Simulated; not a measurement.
# CS2: the cost of one run

Program: an electronic-structure code. Level of theory: DFT r2SCAN, scalar-relativistic, plane waves, PAW. These are calculated values, not measurements.

3 further runs of the same task are left out: 3 set aside as unsound or not needed. Runs told in other sessions of the task aren't counted.

## 1. Starting point

It takes space group P4_2/mnm (No. 136, tetragonal). The conventional cell has a = 4.760 Å, b = 4.760 Å, c = 3.201 Å, α = 90.00°, β = 90.00°, γ = 90.00°. Sn (site symmetry mmm) has 6 O at 2.06 to 2.07 Å in its first shell of neighbours. O (site symmetry m2m) is surrounded by 3 Sn at 2.06 to 2.07 Å.

Structure file:

```
Sn O
1.0
    -3.20056    3.36552    3.36553
     3.20056   -3.36552    3.36553
     3.20056    3.36552   -3.36553
Sn O
4 8
Cartesian
  0.0000 5.0483 1.6826
  3.2006 -1.6828 1.6830
  1.6003 1.6828 1.6828
  -1.6003 1.6828 1.6828
  1.6005 1.6828 -0.3763
  3.2006 2.9893 1.6831
  4.8007 1.6828 -0.3763
  3.2006 0.3763 1.6831
  0.0000 2.9893 1.6825
  0.0000 0.3763 1.6825
  -1.6001 1.6828 3.7418
  1.6001 1.6828 3.7418
```

It goes back to an entry of the Materials Project, which need not be the stable form.

This cell was relaxed beforehand with the same method: volume 12.08 Å³/atom, gap on the mesh 1.77 eV.

## 2. O → S, Sn → C: the starting cell

The start of CS2: fractional positions of relaxed SnO2, cell scaled by 1.035, a guess from tabulated radii.

## 3. A first look at the start (CS2)

input.yaml

```yaml
crystal:
  lattice:
    - [-3.3110936419, 3.4817462585, 3.4817531473]
    - [3.3110936419, -3.4817462585, 3.4817531473]
    - [3.3110936419, 3.4817462585, -3.4817531473]
  atoms:
    - { symbol: C, position: [0.9999687389, 0.2499687389, 0.75] }
    - { symbol: C, position: [3.12611e-05, 0.7500312611, 0.25] }
    - { symbol: C, position: [0.5, 0.5, 0.5] }
    - { symbol: C, position: [0.5, 0.0, 0.0] }
    - { symbol: S, position: [0.1941001955, 0.1941267453, 0.5000265499] }
    - { symbol: S, position: [0.6941449553, 0.7500445564, 0.9441003989] }
    - { symbol: S, position: [0.1941001955, 0.6940736456, 0.9999734501] }
    - { symbol: S, position: [0.3059441574, 0.7500445564, 0.5558996011] }
    - { symbol: S, position: [0.6940558426, 0.2499554436, 0.4441003989] }
    - { symbol: S, position: [0.3058550447, 0.2499554436, 0.0558996011] }
    - { symbol: S, position: [0.8058998045, 0.3059263544, 2.65499e-05] }
    - { symbol: S, position: [0.8058998045, 0.8058732547, 0.4999734501] }
basis:
  ecutwfc: 500
kpoints:
  mp_grid: { grid: [4, 4, 4] }
hamiltonian:
  xc: r2scan
scf:
  occupations: { method: gaussian, width: 0.1 }
output:
  forces: true
  stress: true
  eigenvalues: true
```

On the command line:

```
> dft run input.yaml --threads 2 --pin off --max-ram 5120MiB --backend cpu --events-out ev --progress --plain --runs-dir out
```

What time and memory should one allow on 2 threads of Intel Xeon Platinum 8375C at 2.90GHz (Ice Lake), shared host?

About 7.4 s, with a peak of 0.92 GiB.
